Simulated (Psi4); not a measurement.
# doublet [VOF3]+ at UTPSSh/def2-SVP

Wanted: the energy of doublet [VOF3]+. 

The calculation is run with Psi4 1.11.

4 further runs of the same task are left out: 2 that didn't finish, 2 set aside as unsound or not needed.

### 1 The system as given

[VOF3]+ has 5 atoms, charge +1, and is taken as a doublet. As SMILES of the parent species, `[O]=[V]([F])([F])[F]`. The shape is that of a PBE0-D4/def2-TZVP optimisation. That shape belongs to the parent species and isn't relaxed for this state.

Bond lengths: O1–V2 1.541 Å, V2–F3 1.712 Å, V2–F4 1.712 Å, V2–F5 1.712 Å. Angles: O1–V2–F3 108.5°, O1–V2–F4 108.5°, O1–V2–F5 108.5°, F3–V2–F4 110.4°, F3–V2–F5 110.4°, F4–V2–F5 110.4°.

### 2 A single-point energy at UTPSSh/def2-SVP

calc.in

```
memory 1.6 GB

molecule {
  1 2
  O      0.574800    -0.876700     1.160600
  V      0.016300    -0.024400     0.004800
  F     -1.387400     0.785400     0.556800
  F     -0.367300    -1.064100    -1.300000
  F      1.213500     1.106100    -0.463600
  units angstrom
  symmetry c1
}

set {
  reference uks
  puream true
  e_convergence 1e-09
  d_convergence 1e-08
  scf_type pk
  dft_radial_points 99
  dft_spherical_points 590
  maxiter 100
}

e_tot, wfn = energy("tpssh/def2-SVP", return_wfn=True)
oeprop(wfn, "DIPOLE", "MAYER_INDICES", "MULLIKEN_CHARGES", title="TPSSH")
print_variables()
```

On the command line:

```sh
$ psi4 calc.in calc.out -n 1
```

calc.out:

```text
[...]
  Running in c1 symmetry.
[...]
  Nuclear repulsion =  344.146384028911825
[...]
  Multiplicity = 2
[...]
  Nalpha       = 29
  Nbeta        = 28
[...]
    Number of basis functions: 87
[...]
   @UKS iter   1: -1317.83498550881131   -2.04055e-01   8.78886e-03 ADIIS/DIIS
[...]
   @UKS iter  40: -1318.06203369855734   -3.75167e-11   8.76827e-09 DIIS
[...]
   @S^2 Observed:                7.719348999E-01
[...]
    Orbital Energies [Eh]
    ---------------------
    Alpha Occupied:
       1A   -197.156935     2A    -24.959263     3A    -24.927263
       4A    -24.927216     5A    -22.626748     6A    -19.503863
       7A    -19.115103     8A    -19.113968     9A    -19.110834
      10A     -3.050138    11A     -2.098818    12A     -2.087137
      13A     -2.083506    14A     -1.445476    15A     -1.416691
      16A     -1.411397    17A     -1.289465    18A     -0.806704
      19A     -0.775564    20A     -0.772919    21A     -0.764514
      22A     -0.759379    23A     -0.739343    24A     -0.722120
      25A     -0.714441    26A     -0.711915    27A     -0.696288
      28A     -0.687867    29A     -0.683464
    Alpha Virtual:
[...]
  @UKS Final Energy: -1318.06203369855734
   => Energetics <=
    Nuclear Repulsion Energy =            344.1463840289118252
    One-Electron Energy =               -2482.9543927202348641
    Two-Electron Energy =                 897.2750710166523049
    DFT Exchange-Correlation Energy =     -76.5290960238864670
    Empirical Dispersion Energy =           0.0000000000000000
    VV10 Nonlocal Energy =                  0.0000000000000000
    Total Energy =                      -1318.0620336985573431
[...]
 Multipole Moments:
 ------------------------------------------------------------------------------------
     Multipole            Electronic (a.u.)      Nuclear  (a.u.)        Total (a.u.)
 ------------------------------------------------------------------------------------
 L = 1.  Multiply by 2.5417464519 to convert [e a0] to [Debye]
 Dipole X            :         -0.3772222            0.4215757            0.0443535
 Dipole Y            :          0.4539912           -0.6433307           -0.1893394
 Dipole Z            :         -0.4645749            0.8724382            0.4078632
 Magnitude           :                                                    0.4518507
[...]
  Mulliken Charges: (a.u.)
   Center  Symbol    Alpha    Beta     Spin     Total
       1     O     4.39511  3.60989  0.78522 -0.00500
       2     V    10.66760 10.84745 -0.17985  1.48494
       3     F     4.68373  4.44696  0.23677 -0.13069
       4     F     4.62673  4.54792  0.07880 -0.17465
       5     F     4.62682  4.54777  0.07905 -0.17459
   Total alpha = 29.00000, Total beta = 28.00000, Total charge =  1.00000
  Mayer Bond Indices:
  Total Bond Index:
[...]
```

Wall time 1.8 min (1 thread of Intel Xeon Platinum 8488C (Sapphire Rapids), shared host); peak memory 0.99 GiB.

### 3 Summary of results

At UTPSSh/def2-SVP:

| quantity | value |
| --- | --- |
| total energy | -1318.06203 Eh |
| HOMO energy (highest over α and β) | -18.09 eV |
| LUMO energy (lowest over α and β) | -16.71 eV |
| ⟨S²⟩ | 0.772 |
